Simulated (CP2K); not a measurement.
**C2H7AlFN (SMILES C[N](C)[AlH][F]): PM6**

Aim: the vertical electron affinity of C2H7AlFN at PM6, from 2 runs. 

The results are computed with CP2K 2026.2.

2 further runs of the same task are left out: 2 that didn't finish.

### 1 Starting point

C2H7AlFN has 12 atoms, charge 0, and is taken as a singlet. SMILES: `C[N](C)[AlH][F]`. The shape is that of a PBE0-D4/def2-TZVP optimisation. This is one conformer, not always the lowest.

Bond lengths: C1–N2 1.444 Å, N2–C3 1.443 Å, N2–Al4 1.762 Å, Al4–F5 1.652 Å, C1–H6 1.099 Å, C1–H7 1.099 Å, C1–H8 1.092 Å, C3–H9 1.099 Å, C3–H10 1.094 Å, C3–H11 1.099 Å, Al4–H12 1.571 Å. Some angles: C1–N2–C3 112.9°, C1–N2–Al4 124.3°, C3–N2–Al4 122.8°, N2–Al4–F5 117.5°, N2–C1–H6 111.5°, N2–C1–H7 111.4°, N2–C1–H8 110.7°, N2–C3–H9 111.6°, N2–C3–H10 110.9°, N2–C3–H11 111.6°.

### 2 Energy and forces at PM6

File gas.inp:

```
&force_eval
   method QUICKSTEP
   &dft
      # Quickstep
      &qs
         method PM6
         eps_default 1.0E-10
         &se
            &coulomb
               cutoff [angstrom] 50
               rc_range [angstrom] 0
            &end coulomb
            &exchange
               cutoff [angstrom] 50
               rc_range [angstrom] 0
            &end exchange
         &end se
      &end qs
      # isolated system
      &poisson
         periodic NONE
         poisson_solver ANALYTIC
      &end poisson
      # self-consistent field
      &scf
         scf_guess ATOMIC
         eps_scf 1.0E-07
         max_scf 100
         &diagonalization
            algorithm STANDARD
         &end diagonalization
         &mixing
            method DIRECT_P_MIXING
            alpha 0.4
         &end mixing
      &end scf
      # extra output
      &print
         &moments
            periodic F
            reference COM
            max_moment 1
         &end moments
         &mo ON
            energies T
            occupation_numbers T
            ndigits 6
            &each
               qs_scf 0
            &end each
            add_last NUMERIC
         &end mo
         &hirshfeld OFF
         &end hirshfeld
      &end print
   &end dft
   &subsys
      # box in angstrom
      &cell
         abc 12.1 12.3 11.1
         periodic NONE
      &end cell
      &coord
         SCALED T
         C    0.40945868   0.40532520   0.52262613
         N    0.49826860   0.47932520   0.49395045
         C    0.60313636   0.44530081   0.54302252
         Al   0.48232645   0.59891870   0.40839189
         F    0.35718595   0.62792683   0.35822973
         H    0.39808678   0.39756911   0.62049099
         H    0.42575620   0.32343089   0.48722072
         H    0.33163223   0.43371545   0.48403153
         H    0.60026033   0.43936585   0.64177027
         H    0.66836777   0.50309756   0.51959009
         H    0.62787190   0.36517886   0.50845495
         H    0.58194628   0.67656911   0.37967117
      &end coord
   &end subsys
   # extra output
   &print
      &forces ON
      &end forces
   &end print
&end force_eval

&global
   project gas
   run_type ENERGY_FORCE
   print_level MEDIUM
&end global
```

The run is started by

```console
$ OMP_NUM_THREADS=1 cp2k.psmp -i gas.inp > gas.out 2>&1
```

Output:

```text
CP2K| version string:                                       CP2K version 2026.2
[...]
 GLOBAL| Method name                                                        CP2K
[...]
 GLOBAL| Run type                                                   ENERGY_FORCE
[...]
                             - Atoms:                                         12
[...]
                             - Spherical basis functions:                     32
[...]
 Number of electrons:                                                         30
[...]
     1 P_Mix/Diag. 0.40E+00    0.0     0.82905152       -30.6809148247 -3.07E+01
[...]
    17 DIIS/Diag.  0.56E-07    0.0     0.00000010       -38.3480438736 -1.09E-12
  *** SCF run converged in    17 steps ***
  Core-core repulsion energy [eV]:                           2102.60449846574602
  Core Hamiltonian energy [eV]:                             -1723.21790506188700
  Two-electron integral energy [eV]:                        -2845.77987079263175
  Electronic energy [eV]:                                   -3146.10784045820265
  Total energy [eV]:                                        -1043.50334199245708
  Atomic reference energy [eV]:                              1040.10570016106226
  Heat of formation [kcal/mol]:                               -78.35148817631018
[...]
 SE_DIPOLE| Moment [Debye]         -2.03486860       1.39179375      -1.30891474
 SE_DIPOLE| Derivative [a.u.]       0.00000000       0.00000000       0.00000000
 ENERGY| Total FORCE_EVAL ( QS ) energy [hartree]            -38.348043873595088
 FORCES| Atomic forces [hartree/bohr]
 FORCES|   Atom     x               y               z               |f|
 FORCES|      1 -1.72438222E-02 -7.99442113E-03  1.04572736E-03   1.90355908E-02
 FORCES|      2 -6.42189266E-03  2.82718539E-02 -1.88786218E-02   3.45968320E-02
 FORCES|      3  2.13047071E-02  7.08958383E-04  4.35400341E-03   2.17566200E-02
 FORCES|      4  6.26259066E-03 -4.74701634E-03  4.41365175E-03   9.01301990E-03
 FORCES|      5  3.87158484E-03 -7.53817366E-04  1.28544243E-03   4.14846622E-03
 FORCES|      6 -2.49282769E-03 -9.59049602E-04  4.61162857E-03   5.32926675E-03
 FORCES|      7 -1.05929580E-03 -4.94821044E-03 -1.79241013E-03   5.36839159E-03
 FORCES|      8 -9.79490674E-03 -1.77463473E-03 -1.11490788E-03   1.00166135E-02
 FORCES|      9  1.43194195E-03 -4.46065686E-04  5.21291702E-03   5.42438349E-03
 FORCES|     10  9.13448215E-03  1.45941904E-03  1.15754586E-03   9.32247717E-03
 FORCES|     11  2.90034840E-03 -4.41655721E-03 -1.22817637E-03   5.42461202E-03
 FORCES|     12 -7.89291007E-03 -4.40045882E-03  9.33199739E-04   9.08476356E-03
 FORCES| Sum    -3.33066907E-16 -3.33066907E-16 -1.86482774E-16
[...]
```

Run time: 0.9 s. Hardware: 1 thread of Intel Xeon 6975P-C (Granite Rapids), shared host; peak memory 0.19 GiB.

### 3 The doublet anion at the same level

File gas.inp:

```
&FORCE_EVAL
 METHOD Quickstep
 &DFT
  CHARGE -1
  MULTIPLICITY 2
  UNRESTRICTED_KOHN_SHAM T
  &QS
   METHOD PM6
   EPS_DEFAULT 1.0E-10
   &SE
    &COULOMB
     CUTOFF [angstrom] 50
     RC_RANGE [angstrom] 0
    &END COULOMB
    &EXCHANGE
     CUTOFF [angstrom] 50
     RC_RANGE [angstrom] 0
    &END EXCHANGE
   &END SE
  &END QS
  &POISSON
   PERIODIC NONE
   POISSON_SOLVER ANALYTIC
  &END POISSON
  &SCF
   SCF_GUESS ATOMIC
   EPS_SCF 1.0E-07
   MAX_SCF 100
   &DIAGONALIZATION
    ALGORITHM STANDARD
   &END DIAGONALIZATION
   &MIXING
    METHOD DIRECT_P_MIXING
    ALPHA 0.4
   &END MIXING
  &END SCF
  &PRINT
   &MOMENTS
    PERIODIC F
    REFERENCE COM
    MAX_MOMENT 1
   &END MOMENTS
   &MO ON
    ENERGIES T
    OCCUPATION_NUMBERS T
    NDIGITS 6
    &EACH
     QS_SCF 0
    &END EACH
    ADD_LAST NUMERIC
   &END MO
   &HIRSHFELD OFF
   &END HIRSHFELD
  &END PRINT
 &END DFT
 &SUBSYS
  &CELL
   ABC 12.1 12.3 11.1
   PERIODIC NONE
  &END CELL
  &COORD
   SCALED T
   C    0.40945868   0.40532520   0.52262613
   N    0.49826860   0.47932520   0.49395045
   C    0.60313636   0.44530081   0.54302252
   Al   0.48232645   0.59891870   0.40839189
   F    0.35718595   0.62792683   0.35822973
   H    0.39808678   0.39756911   0.62049099
   H    0.42575620   0.32343089   0.48722072
   H    0.33163223   0.43371545   0.48403153
   H    0.60026033   0.43936585   0.64177027
   H    0.66836777   0.50309756   0.51959009
   H    0.62787190   0.36517886   0.50845495
   H    0.58194628   0.67656911   0.37967117
  &END COORD
 &END SUBSYS
 &PRINT
  &FORCES ON
  &END FORCES
 &END PRINT
&END FORCE_EVAL

&GLOBAL
 PROJECT_NAME gas
 RUN_TYPE ENERGY_FORCE
 PRINT_LEVEL MEDIUM
&END GLOBAL
```

The run is started by

```console
$ OMP_NUM_THREADS=1 cp2k.psmp -i gas.inp > gas.out 2>&1
```

Output:

```text
CP2K| version string:                                       CP2K version 2026.2
[...]
 GLOBAL| Method name                                                        CP2K
[...]
 GLOBAL| Run type                                                   ENERGY_FORCE
[...]
                             - Atoms:                                         12
[...]
                             - Spherical basis functions:                     32
[...]
 Number of electrons:                                                         16
[...]
     1 P_Mix/Diag. 0.40E+00    0.0     0.42002919       -30.1272644290 -3.01E+01
[...]
    61 DIIS/Diag.  0.60E-07    0.0     0.00000009       -38.2862059891 -1.71E-13
  *** SCF run converged in    61 steps ***
  Core-core repulsion energy [eV]:                           2102.60449846574602
  Core Hamiltonian energy [eV]:                             -1744.99702078386213
  Two-electron integral energy [eV]:                        -2798.85625052304704
  Electronic energy [eV]:                                   -3144.42514604538565
  Total energy [eV]:                                        -1041.82064757963985
  Atomic reference energy [eV]:                              1040.10570016106226
  Heat of formation [kcal/mol]:                               -39.54763010865098
[...]
 SE_DIPOLE| Moment [Debye]         -0.52203303       0.47737741      -0.31216329
 SE_DIPOLE| Derivative [a.u.]       0.00000000       0.00000000       0.00000000
 ENERGY| Total FORCE_EVAL ( QS ) energy [hartree]            -38.286205989065330
 FORCES| Atomic forces [hartree/bohr]
 FORCES|   Atom     x               y               z               |f|
 FORCES|      1 -4.25656754E-02 -2.50820374E-02  5.13418563E-03   4.96719759E-02
 FORCES|      2 -1.01380559E-02  3.40959676E-02 -2.25296269E-02   4.21058104E-02
 FORCES|      3  5.70077707E-02 -9.70870712E-03  1.80494592E-02   6.05799297E-02
 FORCES|      4  2.31240981E-02 -1.85772510E-02  1.97118045E-02   3.56145111E-02
 FORCES|      5 -3.00134658E-02  1.72501858E-02 -1.85292599E-02   3.92646216E-02
 FORCES|      6 -1.47140374E-03 -7.56841132E-04  2.20070856E-03   2.75335352E-03
 FORCES|      7 -1.00140881E-03 -2.73687638E-03 -6.19046711E-04   2.97935073E-03
 FORCES|      8 -6.85346161E-03 -3.00196346E-03  3.47782702E-04   7.49017179E-03
 FORCES|      9  1.19585540E-03 -4.36221669E-04  2.17053738E-03   2.51626549E-03
 FORCES|     10  6.70622035E-03 -6.36273430E-04  1.93665144E-03   7.00919782E-03
 FORCES|     11  1.94642856E-03 -1.92625147E-03  1.00753504E-05   2.73845401E-03
 FORCES|     12  2.06309825E-03  1.15162697E-02 -7.88327119E-03   1.41076861E-02
 FORCES| Sum    -8.32667268E-17 -4.44089210E-16 -1.63064007E-16
[...]
```

Run time: 1.2 s. Hardware: 1 thread of Intel Xeon 6975P-C (Granite Rapids), shared host; peak memory 0.18 GiB.

### 4 Outcome

Level: PM6.

| quantity | value |
| --- | --- |
| singlet C2H7AlFN: total energy | -38.34804 Eh |
| singlet C2H7AlFN: dipole moment | 2.79 D |
| singlet C2H7AlFN: HOMO energy | -8.43 eV |
| singlet C2H7AlFN: heat of formation at this unrelaxed shape | -78.4 kcal/mol |
| singlet C2H7AlFN: largest force on an atom | 1.779 eV/Å |
| doublet anion: total energy | -38.28621 Eh |
| doublet anion: HOMO energy (highest over α and β) | 1.24 eV |
| doublet anion: heat of formation at this unrelaxed shape | -39.5 kcal/mol |
| doublet anion: largest force on an atom | 3.115 eV/Å |
| vertical electron affinity (to the doublet anion) | -1.683 eV |

**Reading.** The anion lies 1.68 eV (162 kJ/mol) above the neutral: the electron isn't bound at this level. The largest force (singlet C2H7AlFN) is 1.78 eV/Å: the shape isn't a stationary point for this species at this level. The HOMO (doublet anion) lies at positive energy, 1.24 eV: the electron is unbound at this level or held by a compact basis; values depend on the basis.
